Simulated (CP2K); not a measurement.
# CH2BFTe (SMILES FB1C[Te]1) at GFN2-xTB

What is the energy difference between two shapes of CH2BFTe at GFN2-xTB? 

The calculation is run with CP2K 2026.2.

2 further runs of the same task are left out: 2 set aside as unsound or not needed.

## Step 1: The structure to begin with

CH2BFTe has 6 atoms, charge 0, and is taken as a singlet. As SMILES, `FB1C[Te]1`. The shape comes from GFN2-xTB, which is rough for such elements, and wasn't checked as a minimum.

Bond lengths: F1–B2 1.309 Å, B2–C3 1.514 Å, B2–Te4 2.097 Å, C3–Te4 2.237 Å, C3–H5 1.078 Å, C3–H6 1.078 Å. Angles: F1–B2–C3 143.3°, F1–B2–Te4 142.1°, C3–B2–Te4 74.6°, B2–C3–Te4 64.7°, B2–Te4–C3 40.7°, B2–C3–H5 121.8°, B2–C3–H6 121.8°, Te4–C3–H5 113.4°, Te4–C3–H6 113.4°, H5–C3–H6 111.9°.

## Step 2: Energy and gradient at GFN2-xTB

Contents of job.inp:

```
&GLOBAL
 PROJECT job
 RUN_TYPE ENERGY_FORCE
 PRINT_LEVEL MEDIUM
&END GLOBAL
&FORCE_EVAL
 METHOD QUICKSTEP
 &DFT
  &QS
   METHOD XTB
   EPS_DEFAULT 1.0E-10
   &XTB
    GFN_TYPE TBLITE
    &TBLITE
     METHOD GFN2
    &END TBLITE
    CHECK_ATOMIC_CHARGES F
   &END XTB
  &END QS
  &POISSON
   PERIODIC NONE
   POISSON_SOLVER ANALYTIC
  &END POISSON
  &SCF
   SCF_GUESS ATOMIC
   EPS_SCF 1.0E-07
   MAX_SCF 150
   ADDED_MOS 2
   &DIAGONALIZATION
    ALGORITHM STANDARD
   &END DIAGONALIZATION
   &MIXING
    METHOD DIRECT_P_MIXING
    ALPHA 0.4
   &END MIXING
   &SMEAR ON
    METHOD FERMI_DIRAC
    ELECTRONIC_TEMPERATURE [K] 300
   &END SMEAR
  &END SCF
  &PRINT
   &MOMENTS
    PERIODIC F
    REFERENCE COM
    MAX_MOMENT 1
   &END MOMENTS
   &MO ON
    ENERGIES T
    OCCUPATION_NUMBERS T
    NDIGITS 6
    &EACH
     QS_SCF 0
    &END EACH
    ADD_LAST NUMERIC
   &END MO
   &HIRSHFELD OFF
   &END HIRSHFELD
  &END PRINT
 &END DFT
 &SUBSYS
  &CELL
   ABC 14.8 15.2 14
   PERIODIC NONE
  &END CELL
  &COORD
   UNIT bohr
   F     -0.2686246    -3.9324256     0.7502969
   B     -0.5207140    -1.5680758     0.0681813
   C      0.7384672     0.9977565     0.1840971
   Te    -2.9605772     0.8888138    -1.8579598
   H      2.3130815     1.4762918    -1.0171640
   H      0.6983672     2.1376204     1.8725485
  &END COORD
  &TOPOLOGY
   &CENTER_COORDINATES
   &END CENTER_COORDINATES
  &END TOPOLOGY
 &END SUBSYS
 &PRINT
  &FORCES ON
  &END FORCES
 &END PRINT
&END FORCE_EVAL
```

The run is started by

```
$ OMP_NUM_THREADS=1 cp2k.psmp -i job.inp -o job.out
```

Output:

```text
CP2K| version string:                                       CP2K version 2026.2
[...]
 GLOBAL| Method name                                                        CP2K
[...]
 GLOBAL| Run type                                                   ENERGY_FORCE
[...]
                             - Atoms:                                          6
[...]
                             - Spherical basis functions:                     23
[...]
 Number of electrons:                                                         22
[...]
  *** SCF run converged in    23 steps ***
[...]
  Fermi energy:                                                -0.27039697665599
[...]
 TB_DIPOLE| Moment [Debye]         -0.21069889       0.78710692      -0.29786744
 TB_DIPOLE| Derivative [a.u.]       0.00000000       0.00000000       0.00000000
[...]
 ENERGY| Total FORCE_EVAL ( QS ) energy [hartree]            -12.215243906412855
 FORCES| Atomic forces [hartree/bohr]
 FORCES|   Atom     x               y               z               |f|
 FORCES|      1  2.74366461E-06  6.59932164E-05 -1.03701377E-05   6.68593454E-05
 FORCES|      2 -5.53910299E-05 -1.17268462E-04 -2.05478109E-05   1.31309828E-04
 FORCES|      3 -2.50540865E-05 -1.85941947E-05  2.37469264E-05   3.92092826E-05
 FORCES|      4  5.39665859E-05 -1.51326059E-06  3.47587993E-05   6.42094734E-05
 FORCES|      5  4.00665172E-05  2.43664883E-05 -5.37460697E-05   7.13280559E-05
 FORCES|      6 -1.63316513E-05  4.70162122E-05  2.61582925E-05   5.62272471E-05
 FORCES| Sum     9.97127186E-18  4.42557774E-17 -4.85654811E-17
 FORCES| Total atomic force                                       6.64575507E-17
[...]
```

Wall time 0.95 s (1 thread of Intel Xeon 6975P-C (Granite Rapids), shared host); peak memory 0.19 GiB.

## Step 3: The distorted shape, same level

Contents of molecule.inp:

```
&GLOBAL
  PROJECT molecule
  RUN_TYPE ENERGY_FORCE
  PRINT_LEVEL MEDIUM
&END GLOBAL
&FORCE_EVAL
  METHOD QS
  &DFT
    &QS
      METHOD XTB
      EPS_DEFAULT 1.0E-10
      &XTB
        GFN_TYPE TBLITE
        &TBLITE
          METHOD GFN2
        &END TBLITE
        CHECK_ATOMIC_CHARGES F
      &END XTB
    &END QS
    &POISSON
      PERIODIC NONE
      POISSON_SOLVER ANALYTIC
    &END POISSON
    &SCF
      SCF_GUESS ATOMIC
      EPS_SCF 1.0E-07
      MAX_SCF 150
      ADDED_MOS 2
      &DIAGONALIZATION
        ALGORITHM STANDARD
      &END DIAGONALIZATION
      &MIXING
        METHOD DIRECT_P_MIXING
        ALPHA 0.4
      &END MIXING
      &SMEAR ON
        METHOD FERMI_DIRAC
        ELECTRONIC_TEMPERATURE [K] 300
      &END SMEAR
    &END SCF
    ! extra output
    &PRINT
      &MOMENTS
        PERIODIC F
        REFERENCE COM
        MAX_MOMENT 1
      &END MOMENTS
      &MO ON
        ENERGIES T
        OCCUPATION_NUMBERS T
        NDIGITS 6
        &EACH
          QS_SCF 0
        &END EACH
        ADD_LAST NUMERIC
      &END MO
      &HIRSHFELD OFF
      &END HIRSHFELD
    &END PRINT
  &END DFT
  ! atoms, cell and kinds
  &SUBSYS
    &CELL
      ABC 14.7 15.1 14
      PERIODIC NONE
    &END CELL
    &COORD
      UNIT bohr
      F     -0.3824295    -3.8226930     0.9072745
      B     -0.2884724    -1.7820136    -0.0916990
      C      0.4383484     0.7619962     0.2011406
      Te    -2.8431326     1.0092290    -1.9740703
      H      2.2509076     1.5451931    -1.0129612
      H      0.6082650     2.0554041     1.8261822
    &END COORD
    &TOPOLOGY
      &CENTER_COORDINATES
      &END CENTER_COORDINATES
    &END TOPOLOGY
  &END SUBSYS
  ! extra output
  &PRINT
    &FORCES ON
    &END FORCES
  &END PRINT
&END FORCE_EVAL
```

The run is started by

```
$ OMP_NUM_THREADS=1 cp2k.psmp -i molecule.inp -o molecule.out
```

Output:

```text
CP2K| version string:                                       CP2K version 2026.2
[...]
 GLOBAL| Method name                                                        CP2K
[...]
 GLOBAL| Run type                                                   ENERGY_FORCE
[...]
                             - Atoms:                                          6
[...]
                             - Spherical basis functions:                     23
[...]
 Number of electrons:                                                         22
[...]
  *** SCF run converged in    22 steps ***
[...]
  Fermi energy:                                                -0.27737708617648
[...]
 TB_DIPOLE| Moment [Debye]          0.10135556      -0.22762738      -0.22737307
 TB_DIPOLE| Derivative [a.u.]       0.00000000       0.00000000       0.00000000
[...]
 ENERGY| Total FORCE_EVAL ( QS ) energy [hartree]            -12.174539402808270
 FORCES| Atomic forces [hartree/bohr]
 FORCES|   Atom     x               y               z               |f|
 FORCES|      1 -4.15645719E-03 -1.15333010E-01  4.59144826E-02   1.24205954E-01
 FORCES|      2 -3.12885006E-02  6.46799720E-02 -5.04393283E-02   8.77872137E-02
 FORCES|      3  1.04051499E-01  1.03608228E-01 -5.70433740E-04   1.46839044E-01
 FORCES|      4 -2.53914020E-02 -1.48737826E-02 -1.67559243E-02   3.38631615E-02
 FORCES|      5 -3.65320649E-02 -2.12270278E-02  2.26955225E-02   4.79610803E-02
 FORCES|      6 -6.68307456E-03 -1.68543794E-02 -8.44318808E-04   1.81506601E-02
 FORCES| Sum    -7.11236625E-17 -7.97972799E-17 -5.19332841E-17
 FORCES| Total atomic force                                       1.18841269E-16
[...]
```

It took 0.99 s on 1 thread of Intel Xeon 6975P-C (Granite Rapids), shared host; peak memory 0.19 GiB.

## Step 4: Outcome

Level: GFN2-xTB.

| quantity | value |
| --- | --- |
| first shape: total energy | -12.21524 Eh |
| first shape: dipole moment (from atomic charges alone) | 0.87 D |
| first shape: HOMO energy | -10.00 eV |
| first shape: LUMO energy | -6.46 eV |
| first shape: HOMO–LUMO gap | 3.54 eV |
| first shape: largest force on an atom | 0.007 eV/Å |
| distorted shape: total energy | -12.17454 Eh |
| distorted shape: dipole moment (from atomic charges alone) | 0.34 D |
| distorted shape: HOMO energy | -9.44 eV |
| distorted shape: LUMO energy | -6.65 eV |
| distorted shape: HOMO–LUMO gap | 2.79 eV |
| distorted shape: largest force on an atom | 7.551 eV/Å |
| energy change with the atoms displaced | 1.108 eV |

In words: With the atoms displaced the energy rises by 1.11 eV (26 kcal/mol). The dipole (first shape) comes from point charges on the atoms alone, without atomic dipoles, so it is partial. The dipole (distorted shape) comes from point charges on the atoms alone, without atomic dipoles, so it is partial.
